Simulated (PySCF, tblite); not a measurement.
# CH₇GeSSi radical: geometry, infrared bands and EPR parameters

Wanted: the infrared bands and EPR parameters of CH₇GeSSi radical (`[SiH2][C@H](S)[GeH3]`), by calculation.

Programs: tblite 0.8.0 and PySCF 2.14.0, with density-fitted response routines of our own. Each step states its level of theory. These are calculated values for one molecule in the gas phase, unless marked as measured. Atoms count from 0, in the outputs and in this text.

## (1) The molecule as given

11 atoms, charge 0, multiplicity 2; geometry from: force field or distance geometry start.

Bonds of the start (Å): Si0–C1 1.86, C1–S2 1.81, C1–Ge3 1.94, Si0–H4 1.47, Si0–H5 1.46, C1–H6 1.12, S2–H7 1.40, Ge3–H8 1.55, Ge3–H9 1.54, Ge3–H10 1.56.

## (2) Geometry optimisation with GFN2-xTB

The job: settings as JSON, then the geometry in Å.

```
{"job": {"kind": "relax", "xc": "GFN2-xTB", "basis": "xTB"}, "charge": 0, "multiplicity": 2}
Si    -0.159000     1.819600     0.702900
C      0.515000     0.112200     0.427100
S      1.547800     0.091200    -1.062900
Ge    -0.951100    -1.144500     0.235100
H     -0.992500     2.205800    -0.444600
H      0.935800     2.775600     0.854200
H      1.141300    -0.174600     1.307400
H      1.987600    -1.218700    -0.840800
H     -1.813500    -1.135700     1.528600
H     -1.821900    -0.749500    -0.971500
H     -0.384000    -2.578700     0.023600
```

Command:

```bash
> OMP_NUM_THREADS=1 python probes_run.py task.json out
```

This one command runs all jobs of the session in turn.

**Question.** This job is followed by: GFN2-xTB harmonic vibrations, gas phase; UKS B3LYP, def2-TZVP-core on Ge, pcH-1 on C H S Si, non-relativistic, mean-field spin-orbit, GIAO. Predict these results of the whole session: strongest single infrared mode (GFN2-xTB); zero-point energy (GFN2-xTB); g(iso) (B3LYP); ⟨S²⟩; largest a(iso) (averaged by class); potential on the surface of density 0.002 e/bohr³, 1st and 99th percentile.

The runs gave:

| quantity | value |
| --- | --- |
| strongest single infrared mode (GFN2-xTB) | 2277 cm⁻¹, 444 km/mol |
| zero-point energy (GFN2-xTB) | 38.7 kcal/mol |
| g(iso) (B3LYP) | 2.00290 |
| ⟨S²⟩ | 0.752 (exact 0.75) |
| largest a(iso) (averaged by class) | 29Si on Si0, -455.6 MHz |
| potential on the surface of density 0.002 e/bohr³, 1st and 99th percentile | -0.90 V and 1.13 V |

In words: Over 54 steps the energy fell by 0.181 eV; of the close pairs, S2–H7 changed most, 1.399 to 1.337 Å. All 27 modes are real, so the xTB geometry is a minimum. The strongest single mode, at 2277 cm⁻¹, moves mainly H5 and H4. Unscaled tight-binding wavenumbers are off by several per cent, some by more. Its intensities can rank the bands wrongly. Most of the unpaired spin sits on Si0 (0.97 e). The isotropic g lies 0.6 ppt above the free-electron value. The hyperfine terms hold no scalar relativity, which the heavier nuclei need.

Wall times with 11 atoms in the input: PySCF, 1.9 min, on one thread of Arm Neoverse V1. The times give a sense of scale. The hosts were shared with other jobs.
